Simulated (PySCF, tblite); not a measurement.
# C₅H₇BO: diradical character, part 2 of 4

tblite 0.8.0 and PySCF 2.14.0. Atoms count from 0. Earlier steps stand in the parts before.

### Step 8. Diradical character (C5H7BO (triplet)): r2SCAN/def2-SVP, geometry of multiplicity 1

What the job is given:

```
{"job": {"kind": "bs", "xc": "r2SCAN", "basis": "def2-SVP", "rks": true, "grid": 2}, "charge": 0, "high_spin_multiplicity": 3}
B      2.287751     0.179247    -0.477327
C      1.505067    -1.224701    -0.632430
C      0.217200    -0.960783    -0.382883
C      0.043762     0.515190    -0.076052
O     -1.130731     1.057925     0.212953
C     -2.293638     0.264578     0.291526
C      1.214374     1.211533    -0.132190
H      3.478598     0.343916    -0.597578
H      1.873808    -2.221069    -0.885049
H     -0.612785    -1.671699    -0.395519
H     -3.108321     0.940108     0.579985
H     -2.199562    -0.523017     1.055835
H     -2.540643    -0.193098    -0.679764
H      1.263666     2.280722     0.069161
```

With the program's defaults for keys left out, this is: r2SCAN/def2-SVP high-spin, broken-symmetry and restricted single points, gas phase.

Log:

```text
high-spin state, multiplicity 3
final grid: 116064 points
cycle   1  E = -294.2963317866  dE = -3.269e-02  |g| = 1.186e-01  |ddm| = 6.799e-01
cycle   2  E = -294.2842215153  dE =  1.211e-02  |g| = 2.132e-01  |ddm| = 3.191e-01
cycle   3  E = -294.3038852754  dE = -1.966e-02  |g| = 2.393e-02  |ddm| = 1.799e-01
cycle   4  E = -294.3042205882  dE = -3.353e-04  |g| = 9.704e-03  |ddm| = 3.477e-02
cycle   5  E = -294.3042968328  dE = -7.624e-05  |g| = 1.134e-02  |ddm| = 3.856e-02
cycle   6  E = -294.3043881961  dE = -9.136e-05  |g| = 5.401e-03  |ddm| = 1.844e-02
cycle   7  E = -294.3044121868  dE = -2.399e-05  |g| = 2.266e-03  |ddm| = 1.560e-02
cycle   8  E = -294.3044157491  dE = -3.562e-06  |g| = 8.251e-04  |ddm| = 3.894e-03
cycle   9  E = -294.3044162370  dE = -4.879e-07  |g| = 3.060e-04  |ddm| = 1.684e-03
cycle  10  E = -294.3044162956  dE = -5.863e-08  |g| = 1.572e-04  |ddm| = 5.333e-04
cycle  11  E = -294.3044163183  dE = -2.269e-08  |g| = 5.679e-05  |ddm| = 3.766e-04
cycle  12  E = -294.3044163198  dE = -1.499e-09  |g| = 3.902e-05  |ddm| = 1.180e-04
converged SCF energy = -294.3044163198

broken-symmetry state, M_S = 0, start: spins of the second site flipped
final grid: 116064 points
cycle   1  E = -294.3365526320  dE = -4.420e-02  |g| = 1.458e-01  |ddm| = 8.704e-01
cycle   2  E = -294.3202791152  dE =  1.627e-02  |g| = 2.226e-01  |ddm| = 4.577e-01
cycle   3  E = -294.3490536414  dE = -2.877e-02  |g| = 4.927e-02  |ddm| = 3.067e-01
cycle   4  E = -294.3504258931  dE = -1.372e-03  |g| = 1.710e-02  |ddm| = 6.953e-02
cycle   5  E = -294.3507076394  dE = -2.817e-04  |g| = 1.453e-02  |ddm| = 4.157e-02
cycle   6  E = -294.3509144351  dE = -2.068e-04  |g| = 7.209e-03  |ddm| = 3.014e-02
cycle   7  E = -294.3510204091  dE = -1.060e-04  |g| = 6.059e-03  |ddm| = 2.483e-02
cycle   8  E = -294.3511305295  dE = -1.101e-04  |g| = 3.711e-03  |ddm| = 2.952e-02
cycle   9  E = -294.3511986580  dE = -6.813e-05  |g| = 2.854e-03  |ddm| = 2.387e-02
cycle  10  E = -294.3512547697  dE = -5.611e-05  |g| = 2.126e-03  |ddm| = 2.425e-02
cycle  11  E = -294.3513230763  dE = -6.831e-05  |g| = 1.707e-03  |ddm| = 4.202e-02
cycle  12  E = -294.3513469549  dE = -2.388e-05  |g| = 1.581e-03  |ddm| = 2.103e-02
cycle  13  E = -294.3513602061  dE = -1.325e-05  |g| = 1.765e-03  |ddm| = 2.041e-02
cycle  14  E = -294.3513703486  dE = -1.014e-05  |g| = 6.618e-04  |ddm| = 2.214e-02
cycle  15  E = -294.3513713507  dE = -1.002e-06  |g| = 4.231e-04  |ddm| = 6.201e-03
cycle  16  E = -294.3513715831  dE = -2.323e-07  |g| = 2.696e-04  |ddm| = 3.553e-03
cycle  17  E = -294.3513716243  dE = -4.127e-08  |g| = 1.039e-04  |ddm| = 7.685e-04
cycle  18  E = -294.3513716304  dE = -6.081e-09  |g| = 5.836e-05  |ddm| = 2.073e-04
converged SCF energy = -294.3513716304

<S^2> high spin = 2.0069, broken symmetry = 0.0000
E(HS) - E(BS) = 10305.50 cm-1
J_noodleman = -10305.50 cm-1
J_unprojected = -5152.75 cm-1
J_yamaguchi = -5134.98 cm-1

restricted closed-shell singlet
final grid: 116064 points
cycle   1  E = -294.2368297934  dE =  8.875e-02  |g| = 5.981e-01  |ddm| = 1.097e+00
cycle   2  E = -293.9439877239  dE =  2.928e-01  |g| = 1.219e+00  |ddm| = 1.968e+00
cycle   3  E = -294.3443307519  dE = -4.003e-01  |g| = 1.683e-01  |ddm| = 1.198e+00
cycle   4  E = -294.3487751744  dE = -4.444e-03  |g| = 1.095e-01  |ddm| = 2.075e-01
cycle   5  E = -294.3513374480  dE = -2.562e-03  |g| = 1.135e-02  |ddm| = 1.031e-01
cycle   6  E = -294.3513597977  dE = -2.235e-05  |g| = 6.584e-03  |ddm| = 1.743e-02
cycle   7  E = -294.3513695605  dE = -9.763e-06  |g| = 2.744e-03  |ddm| = 8.085e-03
cycle   8  E = -294.3513714073  dE = -1.847e-06  |g| = 8.691e-04  |ddm| = 3.404e-03
cycle   9  E = -294.3513716026  dE = -1.953e-07  |g| = 3.065e-04  |ddm| = 1.200e-03
cycle  10  E = -294.3513716324  dE = -2.980e-08  |g| = 3.946e-05  |ddm| = 4.335e-04
cycle  11  E = -294.3513716329  dE = -4.241e-10  |g| = 6.296e-06  |ddm| = 5.514e-05
converged SCF energy = -294.3513716329
```

Wall time 64 s (1 thread of Arm Neoverse V2, shared host); peak memory 0.52 GiB.

The broken-symmetry state collapsed to a closed shell, so its J has no meaning.

In short:

```csv
quantity,value
closed shell less high spin,-29.5 kcal/mol
```

### Step 9. Diradical character (C5H7BO (triplet)): TPSS/def2-SVP, geometry of multiplicity 1

Settings changed since step 8:

```diff
@@ -1,2 +1,2 @@
-{"job": {"kind": "bs", "xc": "r2SCAN", "basis": "def2-SVP", "rks": true, "grid": 2}, "charge": 0, "high_spin_multiplicity": 3}
+{"job": {"kind": "bs", "xc": "TPSS", "basis": "def2-SVP", "rks": true, "grid": 2}, "charge": 0, "high_spin_multiplicity": 3}
 B      2.287751     0.179247    -0.477327
```

With the program's defaults for keys left out, this is: TPSS/def2-SVP high-spin, broken-symmetry and restricted single points, gas phase.

Log:

```text
high-spin state, multiplicity 3
final grid: 116064 points
cycle   1  E = -294.5305422350  dE = -3.390e-02  |g| = 1.365e-01  |ddm| = 7.763e-01
cycle   2  E = -294.5093836013  dE =  2.116e-02  |g| = 2.657e-01  |ddm| = 3.941e-01
cycle   3  E = -294.5403843739  dE = -3.100e-02  |g| = 2.719e-02  |ddm| = 2.286e-01
cycle   4  E = -294.5407747863  dE = -3.904e-04  |g| = 9.231e-03  |ddm| = 4.156e-02
cycle   5  E = -294.5408473277  dE = -7.254e-05  |g| = 7.583e-03  |ddm| = 2.526e-02
cycle   6  E = -294.5408790441  dE = -3.172e-05  |g| = 5.093e-03  |ddm| = 1.707e-02
cycle   7  E = -294.5408918150  dE = -1.277e-05  |g| = 3.446e-03  |ddm| = 9.810e-03
cycle   8  E = -294.5408993419  dE = -7.527e-06  |g| = 5.767e-04  |ddm| = 4.888e-03
cycle   9  E = -294.5408995115  dE = -1.696e-07  |g| = 3.487e-04  |ddm| = 1.113e-03
cycle  10  E = -294.5408995811  dE = -6.954e-08  |g| = 9.735e-05  |ddm| = 4.813e-04
cycle  11  E = -294.5408995856  dE = -4.570e-09  |g| = 7.407e-05  |ddm| = 1.808e-04
converged SCF energy = -294.5408995856

broken-symmetry state, M_S = 0, start: spins of the second site flipped
final grid: 116064 points
cycle   1  E = -294.5747028548  dE = -4.375e-02  |g| = 1.572e-01  |ddm| = 9.044e-01
cycle   2  E = -294.5449758961  dE =  2.973e-02  |g| = 2.732e-01  |ddm| = 5.276e-01
cycle   3  E = -294.5870422177  dE = -4.207e-02  |g| = 7.840e-02  |ddm| = 3.986e-01
cycle   4  E = -294.5907111156  dE = -3.669e-03  |g| = 1.893e-02  |ddm| = 1.041e-01
cycle   5  E = -294.5909939868  dE = -2.829e-04  |g| = 1.492e-02  |ddm| = 3.940e-02
cycle   6  E = -294.5912246197  dE = -2.306e-04  |g| = 8.324e-03  |ddm| = 3.497e-02
cycle   7  E = -294.5913308001  dE = -1.062e-04  |g| = 5.637e-03  |ddm| = 2.409e-02
cycle   8  E = -294.5914208321  dE = -9.003e-05  |g| = 3.660e-03  |ddm| = 2.962e-02
cycle   9  E = -294.5914581576  dE = -3.733e-05  |g| = 1.839e-03  |ddm| = 1.998e-02
cycle  10  E = -294.5914706182  dE = -1.246e-05  |g| = 9.435e-04  |ddm| = 1.230e-02
cycle  11  E = -294.5914750110  dE = -4.393e-06  |g| = 4.474e-04  |ddm| = 9.996e-03
cycle  12  E = -294.5914753888  dE = -3.777e-07  |g| = 1.876e-04  |ddm| = 2.108e-03
cycle  13  E = -294.5914754060  dE = -1.718e-08  |g| = 2.382e-04  |ddm| = 6.347e-04
cycle  14  E = -294.5914754451  dE = -3.914e-08  |g| = 5.323e-05  |ddm| = 4.497e-04
cycle  15  E = -294.5914754468  dE = -1.720e-09  |g| = 4.376e-05  |ddm| = 1.145e-04
converged SCF energy = -294.5914754468

<S^2> high spin = 2.0043, broken symmetry = 0.0000
E(HS) - E(BS) = 11100.12 cm-1
J_noodleman = -11100.12 cm-1
J_unprojected = -5550.06 cm-1
J_yamaguchi = -5538.05 cm-1

restricted closed-shell singlet
final grid: 116064 points
cycle   1  E = -294.4657001499  dE =  1.012e-01  |g| = 6.260e-01  |ddm| = 1.128e+00
cycle   2  E = -294.1081210032  dE =  3.576e-01  |g| = 1.333e+00  |ddm| = 2.101e+00
cycle   3  E = -294.5810388401  dE = -4.729e-01  |g| = 2.034e-01  |ddm| = 1.287e+00
cycle   4  E = -294.5876806762  dE = -6.642e-03  |g| = 1.330e-01  |ddm| = 2.450e-01
cycle   5  E = -294.5914177403  dE = -3.737e-03  |g| = 1.450e-02  |ddm| = 1.278e-01
cycle   6  E = -294.5914531694  dE = -3.543e-05  |g| = 8.921e-03  |ddm| = 2.552e-02
cycle   7  E = -294.5914744172  dE = -2.125e-05  |g| = 1.823e-03  |ddm| = 1.134e-02
cycle   8  E = -294.5914747859  dE = -3.688e-07  |g| = 1.495e-03  |ddm| = 3.362e-03
cycle   9  E = -294.5914754011  dE = -6.152e-07  |g| = 3.893e-04  |ddm| = 1.632e-03
cycle  10  E = -294.5914754471  dE = -4.596e-08  |g| = 5.786e-05  |ddm| = 5.176e-04
cycle  11  E = -294.5914754480  dE = -9.024e-10  |g| = 7.581e-06  |ddm| = 7.817e-05
converged SCF energy = -294.5914754480
```

It took 59 s on 1 thread of Arm Neoverse V2, shared host; peak memory 0.53 GiB.

The broken-symmetry state collapsed to a closed shell, so its J has no meaning.

From this job:

```csv
quantity,value
closed shell less high spin,-31.7 kcal/mol
```

### Step 10. Diradical character (C5H7BO (triplet)): HF/ANO-RCC-MB, X2C in toluene, other SCF options, geometry of multiplicity 1

Settings changed since step 9:

```diff
@@ -1,2 +1,2 @@
-{"job": {"kind": "bs", "xc": "TPSS", "basis": "def2-SVP", "rks": true, "grid": 2}, "charge": 0, "high_spin_multiplicity": 3}
+{"job": {"kind": "bs", "xc": "HF", "basis": "ANO-RCC-MB", "rks": true, "grid": 1, "x2c": true, "scf": {"damp": 0.5, "max_cycle": 79}, "solvent": "toluene"}, "charge": 0, "high_spin_multiplicity": 3}
 B      2.287751     0.179247    -0.477327
```

With the program's defaults for keys left out, this is: HF/ANO-RCC-MB high-spin, broken-symmetry and restricted single points, scalar X2C, IEF-PCM toluene.

Log:

```text
high-spin state, multiplicity 3
damping 0.50 in the first 6 cycles
final grid: 53568 points
cycle   1  E = -292.5597430162  dE =  2.196e+00  |g| = 3.224e-01  |ddm| = 3.743e+00
cycle   2  E = -292.6256383300  dE = -6.590e-02  |g| = 1.500e-01  |ddm| = 3.498e-01
cycle   3  E = -292.6402711083  dE = -1.463e-02  |g| = 8.815e-02  |ddm| = 1.540e-01
cycle   4  E = -292.6456132712  dE = -5.342e-03  |g| = 5.639e-02  |ddm| = 8.989e-02
cycle   5  E = -292.6480145495  dE = -2.401e-03  |g| = 3.794e-02  |ddm| = 5.841e-02
cycle   6  E = -292.6501672197  dE = -2.153e-03  |g| = 1.807e-02  |ddm| = 8.118e-02
cycle   7  E = -292.6510822773  dE = -9.151e-04  |g| = 1.396e-02  |ddm| = 4.739e-02
cycle   8  E = -292.6522166539  dE = -1.134e-03  |g| = 1.174e-02  |ddm| = 7.047e-02
cycle   9  E = -292.6537073039  dE = -1.491e-03  |g| = 9.185e-03  |ddm| = 1.171e-01
cycle  10  E = -292.6548022979  dE = -1.095e-03  |g| = 5.928e-03  |ddm| = 1.365e-01
cycle  11  E = -292.6550866254  dE = -2.843e-04  |g| = 2.615e-03  |ddm| = 7.767e-02
cycle  12  E = -292.6551263968  dE = -3.977e-05  |g| = 2.304e-03  |ddm| = 3.851e-02
cycle  13  E = -292.6551412750  dE = -1.488e-05  |g| = 1.235e-03  |ddm| = 9.093e-03
cycle  14  E = -292.6551479101  dE = -6.635e-06  |g| = 7.017e-04  |ddm| = 1.269e-02
cycle  15  E = -292.6551508175  dE = -2.907e-06  |g| = 2.559e-04  |ddm| = 6.374e-03
cycle  16  E = -292.6551510918  dE = -2.743e-07  |g| = 1.272e-04  |ddm| = 1.724e-03
cycle  17  E = -292.6551511598  dE = -6.799e-08  |g| = 5.404e-05  |ddm| = 8.946e-04
cycle  18  E = -292.6551511715  dE = -1.164e-08  |g| = 2.440e-05  |ddm| = 3.360e-04
cycle  19  E = -292.6551511742  dE = -2.683e-09  |g| = 1.137e-05  |ddm| = 1.487e-04
converged SCF energy = -292.6551511742

broken-symmetry state, M_S = 0, start: spins of the second site flipped
damping 0.50 in the first 6 cycles
final grid: 53568 points
cycle   1  E = -292.6841090948  dE = -5.392e-02  |g| = 9.008e-02  |ddm| = 4.103e-01
cycle   2  E = -292.6956544145  dE = -1.155e-02  |g| = 7.118e-02  |ddm| = 1.253e-01
cycle   3  E = -292.7029301692  dE = -7.276e-03  |g| = 5.713e-02  |ddm| = 9.759e-02
cycle   4  E = -292.7075869559  dE = -4.657e-03  |g| = 4.640e-02  |ddm| = 7.676e-02
cycle   5  E = -292.7106338881  dE = -3.047e-03  |g| = 3.818e-02  |ddm| = 6.115e-02
cycle   6  E = -292.7143242502  dE = -3.690e-03  |g| = 2.594e-02  |ddm| = 9.818e-02
cycle   7  E = -292.7160528380  dE = -1.729e-03  |g| = 1.912e-02  |ddm| = 6.509e-02
cycle   8  E = -292.7180753164  dE = -2.022e-03  |g| = 8.732e-03  |ddm| = 1.361e-01
cycle   9  E = -292.7185657970  dE = -4.905e-04  |g| = 3.074e-03  |ddm| = 8.325e-02
cycle  10  E = -292.7185908563  dE = -2.506e-05  |g| = 1.721e-03  |ddm| = 1.262e-02
cycle  11  E = -292.7186026359  dE = -1.178e-05  |g| = 7.174e-04  |ddm| = 1.156e-02
cycle  12  E = -292.7186037308  dE = -1.095e-06  |g| = 2.848e-04  |ddm| = 3.147e-03
cycle  13  E = -292.7186039315  dE = -2.007e-07  |g| = 2.067e-04  |ddm| = 8.561e-04
cycle  14  E = -292.7186041648  dE = -2.333e-07  |g| = 1.263e-04  |ddm| = 1.392e-03
cycle  15  E = -292.7186042589  dE = -9.411e-08  |g| = 5.762e-05  |ddm| = 1.052e-03
cycle  16  E = -292.7186042814  dE = -2.246e-08  |g| = 2.324e-05  |ddm| = 5.997e-04
cycle  17  E = -292.7186042840  dE = -2.667e-09  |g| = 7.522e-06  |ddm| = 2.206e-04
converged SCF energy = -292.7186042840

<S^2> high spin = 2.0475, broken symmetry = 0.7446
E(HS) - E(BS) = 13926.35 cm-1
J_noodleman = -13926.35 cm-1
J_unprojected = -6963.17 cm-1
J_yamaguchi = -10688.89 cm-1

restricted closed-shell singlet
damping 0.50 in the first 6 cycles
final grid: 53568 points
cycle   1  E = -292.6991912059  dE = -2.696e-02  |g| = 1.300e-01  |ddm| = 6.477e-01
cycle   2  E = -292.7041449496  dE = -4.954e-03  |g| = 4.341e-02  |ddm| = 1.333e-01
cycle   3  E = -292.7048570817  dE = -7.121e-04  |g| = 2.134e-02  |ddm| = 4.503e-02
cycle   4  E = -292.7050975958  dE = -2.405e-04  |g| = 1.362e-02  |ddm| = 2.456e-02
cycle   5  E = -292.7052128583  dE = -1.153e-04  |g| = 9.502e-03  |ddm| = 1.692e-02
cycle   6  E = -292.7053138746  dE = -1.010e-04  |g| = 4.284e-03  |ddm| = 2.445e-02
cycle   7  E = -292.7053369587  dE = -2.308e-05  |g| = 2.267e-03  |ddm| = 1.168e-02
cycle   8  E = -292.7053461094  dE = -9.151e-06  |g| = 6.681e-04  |ddm| = 1.156e-02
cycle   9  E = -292.7053469449  dE = -8.355e-07  |g| = 4.778e-04  |ddm| = 2.842e-03
cycle  10  E = -292.7053473853  dE = -4.404e-07  |g| = 1.130e-04  |ddm| = 3.215e-03
cycle  11  E = -292.7053474129  dE = -2.754e-08  |g| = 4.115e-05  |ddm| = 7.575e-04
cycle  12  E = -292.7053474147  dE = -1.874e-09  |g| = 9.816e-06  |ddm| = 1.864e-04
converged SCF energy = -292.7053474147
```

It took 3.8 s on 1 thread of Arm Neoverse V2, shared host; peak memory 0.53 GiB.

In short:

```
                                                                           quantity           value
                                                                      J (Yamaguchi)     -10689 cm⁻¹
                                                      low less high spin, projected  -62.6 kcal/mol
closed shell less high spin (no spin gap: the broken-symmetry state lies far lower)  -31.5 kcal/mol
```

### Step 11. Diradical character (C5H7BO (triplet)): CASSCF and SC-NEVPT2/def2-SV(P) (2,2), geometry of multiplicity 1

Settings changed since step 10:

```diff
@@ -1,2 +1,2 @@
-{"job": {"kind": "bs", "xc": "HF", "basis": "ANO-RCC-MB", "rks": true, "grid": 1, "x2c": true, "scf": {"damp": 0.5, "max_cycle": 79}, "solvent": "toluene"}, "charge": 0, "high_spin_multiplicity": 3}
+{"job": {"kind": "cas", "basis": "def2-SV(P)", "active": "natural", "max": 8, "x2c": false}, "charge": 0, "high_spin_multiplicity": 3}
 B      2.287751     0.179247    -0.477327
```

Level: CASSCF and SC-NEVPT2/def2-SV(P) spin states, gas phase.

Log:

```text
start orbitals: natural orbitals of the high-spin HF determinant (converged)
active space: 2 electrons in 2 orbitals, 24 closed; orbitals optimised for multiplicities 3 1
macro   0  E = -292.6175310428  dE =  0.000e+00  |g| = 2.387e-01
macro   1  E = -292.6256057106  dE = -8.075e-03  |g| = 9.229e-02
macro   2  E = -292.6274779057  dE = -1.872e-03  |g| = 4.271e-02
macro   3  E = -292.6279319662  dE = -4.541e-04  |g| = 1.842e-02
macro   4  E = -292.6280346367  dE = -1.027e-04  |g| = 9.105e-03
macro   5  E = -292.6281343740  dE = -9.974e-05  |g| = 1.034e-02
macro   6  E = -292.6282287834  dE = -9.441e-05  |g| = 1.454e-02
macro   7  E = -292.6283206033  dE = -9.182e-05  |g| = 1.318e-02
macro   8  E = -292.6283720236  dE = -5.142e-05  |g| = 6.542e-03
macro   9  E = -292.6283917354  dE = -1.971e-05  |g| = 2.831e-03
macro  10  E = -292.6283938349  dE = -2.100e-06  |g| = 1.722e-03
macro  11  E = -292.6283950309  dE = -1.196e-06  |g| = 9.461e-04
macro  12  E = -292.6283951698  dE = -1.389e-07  |g| = 5.498e-04
macro  13  E = -292.6283952361  dE = -6.627e-08  |g| = 2.074e-04
CASSCF converged, mean energy = -292.6283952361
2S+1 = 3  root 0  E(CAS) = -292.59476241  E(NEVPT2) = -293.44706034  occupations 1.000 1.000
2S+1 = 1  root 0  E(CAS) = -292.66202806  E(NEVPT2) = -293.52723628  occupations 1.930 0.070
2S+1 = 1  root 1  E(CAS) = -292.49724207  E(NEVPT2) = -293.43601850  occupations 1.494 0.506
2S+1 = 1  root 2  E(CAS) = -292.33989836  E(NEVPT2) = -293.31869525  occupations 1.972 0.028
D(spin-spin) = -0.1658 cm-1, E/D = 0.108
D(spin-orbit) = 0.0000 cm-1, D(total) = -0.1658 cm-1, E/D = 0.108
```

It took 5 s on 1 thread of Arm Neoverse V2, shared host; peak memory 0.53 GiB.

In short:

| quantity | value |
| --- | --- |
| low less high spin (NEVPT2) | -50.3 kcal/mol |
| diradical index y0 | 0.07 |
| zero-field D | -0.166 cm⁻¹ |

### Step 12. Diradical character (C₅H₇BO (triplet)): CASSCF and SC-NEVPT2/def2-SVP (2,2), geometry of multiplicity 1

Settings changed since step 11:

```diff
@@ -1,2 +1,2 @@
-{"job": {"kind": "cas", "basis": "def2-SV(P)", "active": "natural", "max": 8, "x2c": false}, "charge": 0, "high_spin_multiplicity": 3}
+{"job": {"kind": "cas", "basis": "def2-SVP", "active": "magnetic", "conv": 0.03, "loose": true}, "charge": 0, "high_spin_multiplicity": 3}
 B      2.287751     0.179247    -0.477327
```

With the program's defaults for keys left out, this is: CASSCF and SC-NEVPT2/def2-SVP spin states, gas phase.

Log:

```text
start orbitals: natural orbitals of the high-spin HF determinant (converged)
active space: 2 electrons in 2 orbitals, 24 closed; orbitals optimised for multiplicities 3 1
macro   0  E = -292.6373562739  dE =  0.000e+00  |g| = 2.394e-01
macro   1  E = -292.6454664409  dE = -8.110e-03  |g| = 9.252e-02
macro   2  E = -292.6473379847  dE = -1.872e-03  |g| = 4.290e-02
macro   3  E = -292.6477930592  dE = -4.551e-04  |g| = 1.855e-02
CASSCF converged, mean energy = -292.6477930592
2S+1 = 3  root 0  E(CAS) = -292.61641010  E(NEVPT2) = -293.52483708  occupations 1.000 1.000
2S+1 = 1  root 0  E(CAS) = -292.67917602  E(NEVPT2) = -293.59768324  occupations 1.947 0.053
2S+1 = 1  root 1  E(CAS) = -292.53829537  E(NEVPT2) = -293.50861241  occupations 1.430 0.570
2S+1 = 1  root 2  E(CAS) = -292.38982751  E(NEVPT2) = -293.40797298  occupations 1.975 0.025
D(spin-spin) = -0.1239 cm-1, E/D = 0.226
D(spin-orbit) = 0.0000 cm-1, D(total) = -0.1239 cm-1, E/D = 0.226
```

Wall time 6.6 s (1 thread of Arm Neoverse V2, shared host); peak memory 0.53 GiB.

What is wrong: the input is at fault (CASSCF threshold too loose), so its values are no properties of the molecule.

### Step 13. Diradical character (C₅H₇BO (triplet)): CASSCF and SC-NEVPT2/def2-SVP (2,2), geometry of multiplicity 3

What the job is given:

```
{"job": {"kind": "cas", "basis": "def2-SVP", "active": "magnetic"}, "charge": 0, "high_spin_multiplicity": 3}
B      2.343836     0.141023    -0.491388
C      1.567700    -1.174974    -0.622796
C      0.185431    -0.923089    -0.358496
C     -0.009275     0.433330    -0.070448
O     -1.146356     1.055862     0.223842
C     -2.323198     0.287624     0.284837
C      1.232568     1.160420    -0.124897
H      3.523398     0.349467    -0.632581
H      1.912986    -2.181781    -0.870952
H     -0.607307    -1.673600    -0.378443
H     -3.136390     0.971432     0.556442
H     -2.242551    -0.504504     1.048382
H     -2.547462    -0.176535    -0.690460
H      1.245165     2.234178     0.077626
```

With the program's defaults for keys left out, this is: CASSCF and SC-NEVPT2/def2-SVP spin states, gas phase.

Log:

```text
start orbitals: natural orbitals of the high-spin HF determinant (converged)
active space: 2 electrons in 2 orbitals, 24 closed; orbitals optimised for multiplicities 3 1
macro   0  E = -292.6470514954  dE =  0.000e+00  |g| = 9.780e-02
macro   1  E = -292.6496985897  dE = -2.647e-03  |g| = 3.966e-02
macro   2  E = -292.6506794765  dE = -9.809e-04  |g| = 2.906e-02
macro   3  E = -292.6509538142  dE = -2.743e-04  |g| = 1.646e-02
macro   4  E = -292.6511030548  dE = -1.492e-04  |g| = 9.009e-03
macro   5  E = -292.6511457040  dE = -4.265e-05  |g| = 5.991e-03
macro   6  E = -292.6511670259  dE = -2.132e-05  |g| = 3.483e-03
macro   7  E = -292.6511715820  dE = -4.556e-06  |g| = 1.924e-03
macro   8  E = -292.6511729515  dE = -1.369e-06  |g| = 8.761e-04
macro   9  E = -292.6511734060  dE = -4.546e-07  |g| = 6.671e-04
macro  10  E = -292.6511737901  dE = -3.841e-07  |g| = 6.752e-04
macro  11  E = -292.6511742439  dE = -4.538e-07  |g| = 7.899e-04
macro  12  E = -292.6511746644  dE = -4.205e-07  |g| = 6.857e-04
macro  13  E = -292.6511748741  dE = -2.096e-07  |g| = 3.778e-04
macro  14  E = -292.6511749197  dE = -4.559e-08  |g| = 1.608e-04
CASSCF converged, mean energy = -292.6511749197
2S+1 = 3  root 0  E(CAS) = -292.64998789  E(NEVPT2) = -293.55380112  occupations 1.000 1.000
2S+1 = 1  root 0  E(CAS) = -292.65236195  E(NEVPT2) = -293.57271863  occupations 1.645 0.355
2S+1 = 1  root 1  E(CAS) = -292.54247917  E(NEVPT2) = -293.54779403  occupations 1.818 0.182
2S+1 = 1  root 2  E(CAS) = -292.47309154  E(NEVPT2) = -293.49426209  occupations 1.941 0.059
D(spin-spin) = 0.0924 cm-1, E/D = 0.073
D(spin-orbit) = 0.0000 cm-1, D(total) = 0.0924 cm-1, E/D = 0.073
```

Run time: 7.3 s. Hardware: 1 thread of Arm Neoverse V2, shared host; peak memory 0.53 GiB.

Key values:

```
                   quantity           value
                 J (CASSCF)       -261 cm⁻¹
                 J (NEVPT2)      -2076 cm⁻¹
low less high spin (NEVPT2)  -11.9 kcal/mol
         diradical index y0            0.35
               zero-field D      0.092 cm⁻¹
```

[end of part 2 of 4]
